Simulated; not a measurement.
# BaSi3: a trial structure relaxed, part 2 of 2

Aim: relax BaSi3 from this start, A15 type (Pm-3n, No. 223), and see where it ends.

DFT PBE, scalar-relativistic, plane waves, PAW.

## 4. The relaxation (candidate A)

input.yaml reads:

```yaml
crystal:
  lattice:
    - [5.7173269299, 0.0, 0.0]
    - [0.0, 5.7173269299, 0.0]
    - [0.0, 0.0, 5.7173269299]
  atoms:
    - { symbol: Ba, position: [0.0, 0.0, 0.0] }
    - { symbol: Ba, position: [0.5, 0.5, 0.5] }
    - { symbol: Si, position: [0.0, 0.5, 0.25] }
    - { symbol: Si, position: [0.0, 0.5, 0.75] }
    - { symbol: Si, position: [0.25, 0.0, 0.5] }
    - { symbol: Si, position: [0.75, 0.0, 0.5] }
    - { symbol: Si, position: [0.5, 0.75, 0.0] }
    - { symbol: Si, position: [0.5, 0.25, 0.0] }
basis:
  ecutwfc: 420
kpoints:
  mp_grid: { grid: [8, 8, 8] }
hamiltonian:
  xc: pbe
scf:
  occupations: { method: gaussian, width: 0.1 }
output:
  forces: true
  stress: true
  eigenvalues: true
relax:
  adjacent_minimum: "off"
  f_tol: 0.01
  max_steps: 80
  cell: { stress_tol: 0.05 }
```

Launch:

```console
$ dft run input.yaml --threads 1 --pin off --max-ram 2560MiB --backend cpu --events-out ev --progress --plain --runs-dir out
```

Log:

```text
Warning: RAYON_NUM_THREADS=1 ignored (pool sized by the plan → 1); use --threads N
Engine: dft, aarch64-unknown-linux-gnu
Pseudopotentials: kind: paw
Pseudopotential: Ba, paw, valence charge 10, recommended cutoff 420 eV (normal), Ba.paw
Pseudopotential: Si, paw, valence charge 4, recommended cutoff 420 eV (normal), Si.paw
Functional definition: PBE
  parameter kappa = 0.804
  parameter beta = 0.06672455060314922
  exchange = pbe_x(kappa = kappa, mu = beta*pi^2/3)
  correlation = pbe_c(beta = beta)
Crystal: 8 atoms, lattice volume = 186.887 Å³
Basis set: ecut = 420 eV, 3743 PW (Γ), exchange–correlation on 80×80×80 points (8 copies of the dense FFT grid, shifted against one another)
Bands: 30, of which v1, the nominal top of the filled ones, is band 22 counted from 1 (21 counted from 0)
Symmetry: 48 space group operations
Space group: Pm-3n (ITA 223), of the structure as read, at distance tolerance 5.7e-5 Å
k-points: 35 of 512
Non-local potential: Ba, projectors of the file, l = 0: 3, l = 1: 2, l = 2: 2, l = 3: 2
Non-local potential: Si, projectors of the file, l = 0: 2, l = 1: 2, l = 2: 2
PAW form: soft (Blöchl's): semilocal exchange-correlation on the pseudo side does not see the compensation charge
PAW one-centre angular grid: Ba, 194 points (default); XC on 64 Gauss nodes
PAW one-centre angular grid: Si, 110 points (default); XC on 64 Gauss nodes
Initial density: superposition of atomic densities (neutral atoms: chi_scale 0, normalization atom), corrected by the library's trained network
Initial wavefunctions: pseudopotential atomic-orbital guess
Functional: x = pbe(κ = 0.804, μ = 0.2195149727645171), c = pbe(β = 0.06672455060314922)
SCF iter   1: F=—  HF=-15709.287540 eV  |F-HF|=—  |Δ(HF+E_count)|=         —  Δρ=2.39e-3  dr2=1.25e-2  ethr=1.77e-3  ⟨swp⟩=9.9  Hψ=6202  notcnv=0
preconditioner: auto → Kerker (q_TF=auto, 2.144 Å⁻¹)  [metal: Δε(μ)=0.030 eV  Ē_g=7.834 eV  σ=0.100 eV  W_gap=0.17  n_scr=26 (ndim 8)  ℏωp=17.2 eV  f_vac=0.000  D(μ)=6.05/eV (n_scr^D=32)]
SCF iter   2: F=—  HF=-15709.285466 eV  |F-HF|=—  |Δ(HF+E_count)|=   2.07e-3  Δρ=1.47e-3  dr2=5.03e-3  ethr=2.85e-5  ⟨swp⟩=1.5  Hψ=1417  notcnv=0
SCF iter   3: F=—  HF=-15709.284488 eV  |F-HF|=—  |Δ(HF+E_count)|=   9.77e-4  Δρ=1.20e-4  dr2=1.20e-5  ethr=1.14e-5  ⟨swp⟩=2.1  Hψ=1480  notcnv=0
SCF iter   4: F=—  HF=-15709.284586 eV  |F-HF|=—  |Δ(HF+E_count)|=   9.79e-5  Δρ=2.86e-5  dr2=1.85e-6  ethr=2.74e-8  ⟨swp⟩=2.0  Hψ=1750  notcnv=0
SCF iter   5: F=—  HF=-15709.284586 eV  |F-HF|=—  |Δ(HF+E_count)|=   2.58e-7  Δρ=6.32e-6  dr2=1.24e-7  ethr=4.21e-9  ⟨swp⟩=2.9  Hψ=1648  notcnv=0
SCF iter   6: F=-15709.284586 eV  HF=-15709.284586 eV  |F-HF|=2.72e-9  |Δ(HF+E_count)|=   1.68e-8  Δρ=1.32e-6  dr2=5.50e-9  ethr=2.27e-10  ⟨swp⟩=9.2  Hψ=4846  notcnv=0
SCF 1 converged in 6 iterations: F = -15709.284586 eV  dr2 = 5.50e-9
relax step   1: F+E_penalty+E_count = -15709.28458622 eV  Δ(F+E_penalty+E_count) = +0.000e0 eV  max|allowed force component| = 7.170e-17 eV/Å  Δτ_max = 0.0000 Å  P = -0.225 GPa  Ω = 186.887 Å³  (6 SCF iters, dr2 threshold 1.00e-7 eV, accepted)
Crystal: 8 atoms, lattice volume = 185.770 Å³
Basis set: ecut = 420 eV, 3695 PW (Γ), exchange–correlation on 80×80×80 points (8 copies of the dense FFT grid, shifted against one another)
Initial density: handed on by an earlier stage of this run
Initial wavefunctions: those handed on with the density
iter 1 solved again at ethr=1.71e-7 eV; its pass at ethr=3.10e-3 eV (dr2=7.50e-5 eV) is discarded
SCF iter   1: F=—  HF=-15709.285287 eV  |F-HF|=—  |Δ(HF+E_count)|=         —  Δρ=1.72e-4  dr2=9.83e-5  ethr=1.71e-7  ⟨swp⟩=2.4  Hψ=5720  notcnv=0
preconditioner: auto → Kerker (q_TF=auto, 2.146 Å⁻¹)  [metal: Δε(μ)=0.033 eV  Ē_g=7.833 eV  σ=0.100 eV  W_gap=0.18  n_scr=26 (ndim 8)  ℏωp=17.2 eV  f_vac=0.000  D(μ)=5.94/eV (n_scr^D=32)]
SCF iter   2: F=—  HF=-15709.285355 eV  |F-HF|=—  |Δ(HF+E_count)|=   6.86e-5  Δρ=1.10e-4  dr2=4.20e-5  ethr=1.71e-7  ⟨swp⟩=1.0  Hψ=1050  notcnv=0
SCF iter   3: F=—  HF=-15709.285341 eV  |F-HF|=—  |Δ(HF+E_count)|=   1.39e-5  Δρ=1.07e-5  dr2=3.03e-7  ethr=9.56e-8  ⟨swp⟩=2.1  Hψ=1502  notcnv=0
SCF iter   4: F=-15709.285341 eV  HF=-15709.285341 eV  |F-HF|=4.19e-9  |Δ(HF+E_count)|=   8.13e-9  Δρ=2.34e-6  dr2=1.34e-8  ethr=2.87e-10  ⟨swp⟩=5.8  Hψ=4486  notcnv=0
SCF 2 converged in 4 iterations: F = -15709.285341 eV  dr2 = 1.34e-8
relax step   2: F+E_penalty+E_count = -15709.28534123 eV  Δ(F+E_penalty+E_count) = -7.550e-4 eV  max|allowed force component| = 1.431e-16 eV/Å  Δτ_max = 0.0000 Å  P = +0.036 GPa  Ω = 185.770 Å³  energy of the carried Pulay correction = +9.385e-5 eV  (4 SCF iters, dr2 threshold 1.26e-7 eV, accepted)
Initial wavefunctions: pseudopotential atomic-orbital guess (no wavefunctions were taken with the density)
iter 1 solved again at ethr=6.64e-8 eV; its pass at ethr=3.10e-3 eV (dr2=2.92e-5 eV) is discarded
SCF iter   1: F=—  HF=-15709.285158 eV  |F-HF|=—  |Δ(HF+E_count)|=         —  Δρ=3.68e-6  dr2=1.55e-8  ethr=6.64e-8  ⟨swp⟩=3.2  Hψ=9295  notcnv=0
preconditioner: auto → Kerker (q_TF=auto, 2.146 Å⁻¹)  [metal: Δε(μ)=0.033 eV  Ē_g=7.832 eV  σ=0.100 eV  W_gap=0.18  n_scr=26 (ndim 8)  ℏωp=17.2 eV  f_vac=0.000  D(μ)=5.95/eV (n_scr^D=32)]
SCF iter   2: F=—  HF=-15709.285248 eV  |F-HF|=—  |Δ(HF+E_count)|=   9.02e-5  Δρ=1.93e-6  dr2=5.97e-9  ethr=3.53e-11  ⟨swp⟩=2.9  Hψ=1979  notcnv=0
SCF iter   3: F=—  HF=-15709.285248 eV  |F-HF|=—  |Δ(HF+E_count)|=   3.94e-9  Δρ=5.51e-7  dr2=5.21e-10  ethr=1.36e-11  ⟨swp⟩=2.6  Hψ=1798  notcnv=0
SCF iter   4: F=-15709.285248 eV  HF=-15709.285248 eV  |F-HF|=6.18e-11  |Δ(HF+E_count)|=  6.00e-11  Δρ=2.44e-7  dr2=4.27e-11  ethr=1.00e-12  ⟨swp⟩=4.4  Hψ=4786  notcnv=0
SCF 3 converged in 4 iterations: F = -15709.285248 eV  dr2 = 4.27e-11
relax step   3: F+E_penalty+E_count = -15709.28524848 eV  Δ(F+E_penalty+E_count) = +9.275e-5 eV  max|allowed force component| = 9.252e-17 eV/Å  Δτ_max = 0.0000 Å  P = +0.036 GPa  Ω = 185.770 Å³  stress off target by 3.56e-2 GPa  SCF on the basis re-selected at this cell (its energy is not comparable with the rows above)  (4 SCF iters)
basis re-selected at this cell: Δ(F+E_penalty+E_count) = +9.275e-5 eV, ΔP = -0.001 GPa vs the last step (what re-selecting the basis moved, of the pressure what is left beyond the Pulay correction that the steps carried, after the strain that the cell walked since its last selection, with what the two solves' SCF thresholds leave and, on support functions, any second-order correction that the steps lacked; it is no measure of the basis error at this ecutwfc). This SCF's stress stands 3.56e-2 GPa from its target on what of the cell is left free (relax.cell.stress_tol is 5.00e-2 GPa) and its largest allowed force component is 9.25e-17 eV/Å (relax.f_tol is 1.00e-2 eV/Å): within both
SCF converged after 4 iterations
Free energy (F): -15709.285248 eV
Harris-Foulkes:  -15709.285248 eV  (|F-HF|=6.18e-11)
Internal energy: -15709.255487 eV  (E = F + TS)
E sigma→0 (E₀):  -15709.270368 eV
Entropy (-TS):   -0.029762 eV (-3.720 meV/atom)
Fermi energy:    8.173597 eV
--- Per-component energies (eV) ---
  E_band       = 0.323763
  E_kinetic    = 566.222531
  E_local      = -589.580685  (includes V_loc(G=0)·N_el)
  E_nonlocal   = 269.985550
  E_hartree    = 191.532000
  E_xc         = -664.065273
  E_vxc        = -547.328050  (∫ρ·V_xc dr)
  E_paw        = -13523.797739  (= ΣΔE_a)
  E_vpaw       = -82.039664  (= ΣTr[D̂ρ^β])
  E_aug_tail   = 0.000044  (compensation charges beyond the density's cutoff)
  E_ewald      = -1959.551914
  E_smearing   = -0.029762  (= −TS)
  E_closure    = -0.000000  (closes the sum)
  Σ components = -15709.285248   (vs F -15709.285248, Δ=0.00e0)
--- Forces (eV/Å), atoms counted from 1 ---
  atom   1  Ba    -0.00000000     0.00000000     0.00000000
  atom   2  Ba    -0.00000000    -0.00000000    -0.00000000
  atom   3  Si     0.00000000     0.00000000    -0.00000000
  atom   4  Si    -0.00000000    -0.00000000     0.00000000
  atom   5  Si     0.00000000     0.00000000     0.00000000
  atom   6  Si    -0.00000000    -0.00000000     0.00000000
  atom   7  Si     0.00000000    -0.00000000     0.00000000
  atom   8  Si     0.00000000     0.00000000    -0.00000000
  max |Σ_I F_I| component: 7.40e-17 eV/Å
--- Stress (GPa, compression-positive) ---
        0.035557      -0.000000      -0.000000
       -0.000000       0.035557       0.000000
       -0.000000       0.000000       0.035557
  P = ⅓ Tr σ = 0.0356 GPa (0.356 kbar)
--- Band table (eV; the first three rows and the last of 35) ---
  k-point 0: bands = ["-18.4260", "-18.3947", "-4.2191", "-4.2191", "-4.2191", "-3.9184", "-3.9184", "-3.9184", "-1.5229", "0.5159", "0.5159", "3.4957", "3.4957", "3.4957", "4.9672", "4.9672", "6.2112", "6.3488", "6.3488", "6.3488", "6.7079", "6.7079", "6.7079", "9.4192", "9.4192", "9.4192", "10.2520", "10.2520", "10.2520", "12.8070"]
  k-point 1: bands = ["-18.4246", "-18.3956", "-4.2442", "-4.2061", "-4.2061", "-3.9822", "-3.9280", "-3.9280", "-1.3822", "0.5493", "0.5801", "3.1437", "3.4395", "3.4395", "4.8990", "5.0438", "5.9986", "5.9986", "6.3412", "6.7687", "6.8580", "7.2146", "7.2146", "9.1948", "9.4806", "9.4806", "9.6592", "10.2888", "10.2888", "13.1330"]
  k-point 2: bands = ["-18.4205", "-18.3984", "-4.2994", "-4.1697", "-4.1697", "-4.1223", "-3.9561", "-3.9561", "-1.0178", "0.5606", "0.7695", "2.5240", "3.3118", "3.3118", "4.7059", "5.2358", "5.6637", "5.6637", "6.9499", "7.0780", "7.5555", "7.9709", "7.9709", "8.5644", "8.6979", "9.6179", "9.6179", "10.4002", "10.4002", "12.4809"]
  k-point 34: bands = ["-18.4050", "-18.4050", "-4.2504", "-4.2504", "-4.2504", "-4.2504", "-4.2504", "-4.2504", "1.4762", "1.4762", "1.4762", "1.4762", "1.4762", "1.4762", "5.3929", "5.3929", "8.3469", "8.3469", "8.3469", "8.3469", "8.6416", "8.6416", "8.6416", "8.6416", "8.6416", "8.6416", "8.9700", "8.9700", "8.9700", "8.9700"]
--- Relaxed structure (2 steps of the walk, 2 accepted, 1 SCFs on fresh bases) ---
  F+E_penalty+E_count = -15709.28524848 eV   max|allowed force component| = 9.252e-17 eV/Å   (the final SCF, on the basis selected at the relaxed cell)
  cell:  # Å, volume = 185.7701 Å³
    - [5.705914725151392, -8.024708101613482e-35, -1.1234591342258874e-34]
    - [-8.024708101613482e-35, 5.705914725151392, -1.6049416203226965e-35]
    - [-1.1234591342258874e-34, -1.6049416203226965e-35, 5.705914725151392]
  atoms:
    - { symbol: Ba, position: [-5.763437712460272e-35, 3.859836519760304e-36, 5.9652018941750154e-36] }
    - { symbol: Ba, position: [0.5, 0.5, 0.5] }
    - { symbol: Si, position: [-2.3948531133967336e-35, 0.5, 0.25] }
    - { symbol: Si, position: [-1.0325062690358815e-34, 0.5, 0.75] }
    - { symbol: Si, position: [0.25, 1.368487493369562e-35, 0.5] }
    - { symbol: Si, position: [0.75, -2.0000971056939756e-35, 0.5] }
    - { symbol: Si, position: [0.5, 0.75, 3.158048061622066e-36] }
    - { symbol: Si, position: [0.5, 0.25, -2.456259603483828e-36] }
```

It took 33 s on 1 thread of Arm Neoverse V2, shared host; peak memory 0.49 GiB.

Relaxation path:

```csv
step,E - E(step 1) (eV/cell),largest force component (eV/Å),pressure (GPa),volume (Å³)
1,0.0000,0.0000,-0.22,186.89
2,-0.0008,0.0000,0.04,185.77
3,-0.0007,0.0000,0.04,185.77
```

Step 1 is the start. Step 3 repeats the geometry before it on a plane-wave basis chosen anew for that cell, so its energy need not be comparable with the rows above.

|  | before | after | change |
| --- | --- | --- | --- |
| a (Å) | 5.717 | 5.706 | -0.2 % |
| b (Å) | 5.717 | 5.706 | -0.2 % |
| c (Å) | 5.717 | 5.706 | -0.2 % |
| volume (Å³/atom) | 23.36 | 23.22 | -0.6 % |
| shortest distance (Å) | 2.859 | 2.853 | -0.2 % |
| space group (0.01 Å) | Pm-3n | Pm-3n | same |

Forces and stress were held to the start's 48 operations: a distortion of lower symmetry was not tested.

## 5. A further run, with the input changed

Edit input.yaml of step 4 so:

```diff
@@ -2,5 +2,5 @@
   lattice:
-    - [5.7173269299, 0.0, 0.0]
-    - [0.0, 5.7173269299, 0.0]
-    - [0.0, 0.0, 5.7173269299]
+    - [5.7059147252, 0.0, 0.0]
+    - [0.0, 5.7059147252, 0.0]
+    - [0.0, 0.0, 5.7059147252]
   atoms:
@@ -15,3 +15,3 @@
 basis:
-  ecutwfc: 420
+  ecutwfc: "120 eV"
 kpoints:
@@ -22,10 +22,6 @@
   occupations: { method: gaussian, width: 0.1 }
+  max_iter: 50
 output:
   forces: true
+  eigenvalues: true
   stress: true
-  eigenvalues: true
-relax:
-  adjacent_minimum: "off"
-  f_tol: 0.01
-  max_steps: 80
-  cell: { stress_tol: 0.05 }
```

Launch:

```console
$ dft run input.yaml --threads 1 --pin off --max-ram 2560MiB --backend cpu --events-out ev --progress --plain --runs-dir out
```

Log:

```text
Warning: basis.ecutwfc = 120 eV is below the records' recommended 420 eV, and the density's cutoff is lower with it unless basis.ecutrho_ratio is high enough to keep the records' density cutoff: compare with a run at a higher cutoff
Warning: RAYON_NUM_THREADS=1 ignored (pool sized by the plan → 1); use --threads N
Engine: dft, aarch64-unknown-linux-gnu
Pseudopotentials: kind: paw
Pseudopotential: Ba, paw, valence charge 10, recommended cutoff 420 eV (normal), Ba.paw
Pseudopotential: Si, paw, valence charge 4, recommended cutoff 420 eV (normal), Si.paw
Functional definition: PBE
  parameter kappa = 0.804
  parameter beta = 0.06672455060314922
  exchange = pbe_x(kappa = kappa, mu = beta*pi^2/3)
  correlation = pbe_c(beta = beta)
Crystal: 8 atoms, lattice volume = 185.770 Å³
Basis set: ecut = 120 eV, 515 PW (Γ), exchange–correlation on 48×48×48 points (8 copies of the dense FFT grid, shifted against one another)
Bands: 30, of which v1, the nominal top of the filled ones, is band 22 counted from 1 (21 counted from 0)
Symmetry: 48 space group operations
Space group: Pm-3n (ITA 223), of the structure as read, at distance tolerance 5.7e-5 Å
k-points: 35 of 512
Non-local potential: Ba, projectors of the file, l = 0: 3, l = 1: 2, l = 2: 2, l = 3: 2
Non-local potential: Si, projectors of the file, l = 0: 2, l = 1: 2, l = 2: 2
PAW form: soft (Blöchl's): semilocal exchange-correlation on the pseudo side does not see the compensation charge
PAW one-centre angular grid: Ba, 194 points (default); XC on 64 Gauss nodes
PAW one-centre angular grid: Si, 110 points (default); XC on 64 Gauss nodes
Initial density: superposition of atomic densities (neutral atoms: chi_scale 0, normalization atom), corrected by the library's trained network
Initial wavefunctions: pseudopotential atomic-orbital guess
Functional: x = pbe(κ = 0.804, μ = 0.2195149727645171), c = pbe(β = 0.06672455060314922)
SCF iter   1: F=—  HF=-15699.151990 eV  |F-HF|=—  |Δ(HF+E_count)|=         —  Δρ=1.72e-2  dr2=1.90e-1  ethr=1.77e-3  ⟨swp⟩=8.5  Hψ=5088  notcnv=0
preconditioner: auto → Kerker (q_TF=auto, 2.146 Å⁻¹)  [metal: Δε(μ)=0.010 eV  Ē_g=7.936 eV  σ=0.100 eV  W_gap=0.06  n_scr=26 (ndim 8)  ℏωp=17.2 eV  f_vac=0.000  D(μ)=5.44/eV (n_scr^D=32)]
SCF iter   2: F=—  HF=-15699.173233 eV  |F-HF|=—  |Δ(HF+E_count)|=   2.12e-2  Δρ=9.53e-3  dr2=6.45e-2  ethr=4.33e-4  ⟨swp⟩=1.0  Hψ=1330  notcnv=0
SCF iter   3: F=—  HF=-15699.176225 eV  |F-HF|=—  |Δ(HF+E_count)|=   2.99e-3  Δρ=5.07e-4  dr2=3.81e-4  ethr=1.47e-4  ⟨swp⟩=2.4  Hψ=1485  notcnv=0
SCF iter   4: F=—  HF=-15699.176239 eV  |F-HF|=—  |Δ(HF+E_count)|=   1.41e-5  Δρ=7.03e-5  dr2=9.38e-6  ethr=8.65e-7  ⟨swp⟩=2.7  Hψ=1793  notcnv=0
SCF iter   5: F=—  HF=-15699.153272 eV  |F-HF|=—  |Δ(HF+E_count)|=   2.30e-2  Δρ=2.73e-5  dr2=1.69e-6  ethr=2.13e-8  ⟨swp⟩=2.0  Hψ=1695  notcnv=0
SCF iter   6: F=-15699.153272 eV  HF=-15699.153272 eV  |F-HF|=4.28e-9  |Δ(HF+E_count)|=   9.67e-8  Δρ=4.56e-6  dr2=2.05e-8  ethr=2.27e-10  ⟨swp⟩=7.0  Hψ=4215  notcnv=0
SCF 1 converged in 6 iterations: F = -15699.153272 eV  dr2 = 2.05e-8
SCF converged after 6 iterations
Free energy (F): -15699.153272 eV
Harris-Foulkes:  -15699.153272 eV  (|F-HF|=4.28e-9)
Internal energy: -15699.127172 eV  (E = F + TS)
E sigma→0 (E₀):  -15699.140222 eV
Entropy (-TS):   -0.026100 eV (-3.263 meV/atom)
Fermi energy:    8.312532 eV
--- Per-component energies (eV) ---
  E_band       = 6.388897
  E_kinetic    = 558.563973
  E_local      = -578.371325  (includes V_loc(G=0)·N_el)
  E_nonlocal   = 285.884967
  E_hartree    = 186.097940
  E_xc         = -662.957415
  E_vxc        = -545.604163  (∫ρ·V_xc dr)
  E_paw        = -13528.786733  (= ΣΔE_a)
  E_vpaw       = -86.272886  (= ΣTr[D̂ρ^β])
  E_aug_tail   = -0.006664  (compensation charges beyond the density's cutoff)
  E_ewald      = -1959.551914
  E_smearing   = -0.026100  (= −TS)
  E_closure    = -0.000000  (closes the sum)
  Σ components = -15699.153272   (vs F -15699.153272, Δ=0.00e0)
--- Forces (eV/Å), atoms counted from 1 ---
  atom   1  Ba     0.00000000     0.00000000     0.00000000
  atom   2  Ba     0.00000000    -0.00000000     0.00000000
  atom   3  Si     0.00000000     0.00000000     0.00000000
  atom   4  Si     0.00000000     0.00000000    -0.00000000
  atom   5  Si     0.00000000     0.00000000     0.00000000
  atom   6  Si    -0.00000000    -0.00000000     0.00000000
  atom   7  Si    -0.00000000     0.00000000     0.00000000
  atom   8  Si     0.00000000     0.00000000     0.00000000
  max |Σ_I F_I| component: 4.86e-17 eV/Å
--- Stress (GPa, compression-positive) ---
        1.753901       0.000000       0.000000
        0.000000       1.753901       0.000000
        0.000000       0.000000       1.753901
  P = ⅓ Tr σ = 1.7539 GPa (17.539 kbar)
--- Band table (eV; the first three rows and the last of 35) ---
  k-point 0: bands = ["-16.8119", "-16.5720", "-4.4108", "-4.4108", "-4.4108", "-4.1146", "-4.1146", "-4.1146", "-1.3564", "0.5606", "0.5606", "3.5532", "3.5532", "3.5532", "5.0713", "5.0713", "6.4782", "6.4806", "6.4806", "6.4806", "6.8053", "6.8053", "6.8053", "9.5142", "9.5142", "9.5142", "10.4433", "10.4433", "10.4433", "13.5118"]
  k-point 1: bands = ["-17.0368", "-16.7981", "-4.4319", "-4.3982", "-4.3982", "-4.1793", "-4.1322", "-4.1322", "-1.2647", "0.5862", "0.6242", "3.2087", "3.4919", "3.4919", "5.0160", "5.1492", "6.1056", "6.1056", "6.5619", "6.8665", "6.9970", "7.3344", "7.3344", "9.3019", "9.5802", "9.5802", "9.8352", "10.4741", "10.4741", "13.6359"]
  k-point 2: bands = ["-16.9875", "-16.8076", "-4.4804", "-4.3630", "-4.3630", "-4.3038", "-4.1600", "-4.1600", "-0.9231", "0.5867", "0.8163", "2.5948", "3.3630", "3.3630", "4.8640", "5.3460", "5.7623", "5.7623", "7.0508", "7.2454", "7.7017", "8.1097", "8.1097", "8.7369", "8.8173", "9.7351", "9.7351", "10.5848", "10.5848", "12.8500"]
  k-point 34: bands = ["-16.9698", "-16.9698", "-4.4346", "-4.4346", "-4.4346", "-4.4346", "-4.4346", "-4.4346", "1.4937", "1.4937", "1.4937", "1.4937", "1.4937", "1.4937", "5.6953", "5.6953", "8.4442", "8.4442", "8.4442", "8.4442", "8.8138", "8.8138", "8.8138", "8.8138", "8.8138", "8.8138", "9.1257", "9.1257", "9.1257", "9.1257"]
```

Wall time 1.9 s (1 thread of Arm Neoverse V2, shared host); peak memory 0.31 GiB.

## 6. A look at that input

The program finished normally, with warnings (cutoff below recommended). Its log warns: «basis.ecutwfc = 120 eV is below the records' recommended 420 eV ...»

In the input, basis.ecutwfc is 120 eV. With so few plane waves the basis is incomplete by a wide margin. The potentials' recommended cutoff is 420 eV.

The way back: set basis.ecutwfc to 420.

| run | ending | energy change | pressure (GPa) | gap (eV) | force (eV/Å) | cycles | time |
| --- | --- | --- | --- | --- | --- | --- | --- |
| step 4 | converged | 0 | 0.0 | 0.00 | 0.00 | - | 33 s |
| altered | converged | +1.27 eV/atom | 1.8 | 0.00 | 0.00 | 6 | 1.9 s |

Changing the cutoff moves the energy by +1.27 eV/atom, and the pressure goes from 0.0 to 1.8 GPa. The lower cutoff gives the higher energy: the smaller basis describes the state less well. The log warns that the cutoff is under what these potentials recommend, so the shift is basis error.

## 7. Ranking

The summary covers parts 1 to 2.

Formation energies count from the elements, computed with the same settings in runs not shown here.

Rows marked E are candidates relaxed earlier by the same steps.

| candidate | start | space group at the end | atoms | volume (Å³/atom) | energy above the lowest (meV/atom) | gap on the mesh (eV) | formation energy (eV/atom) |
| --- | --- | --- | --- | --- | --- | --- | --- |
| E1 | Cu3Au (L1_2) type (Pm-3m, No. 221) | Pm-3m | 4 | 22.54 | 0.0 | 0.00 | +0.368 |
| A | A15 type (Pm-3n, No. 223) | Pm-3n | 8 | 23.22 | 215.0 | 0.00 | +0.583 |
| E2 | ReO3 type (Pm-3m, No. 221) | Pm-3m | 4 | 51.15 | 1796.0 | 0.00 | +2.164 |

In words: E1 (Pm-3m) is lowest, 215 meV/atom under A. The ranking holds among these candidates alone. The lowest formation energy here, +0.37 eV/atom, is positive, so the elements lie lower than the structures tried; another structure of the compound can lie lower.
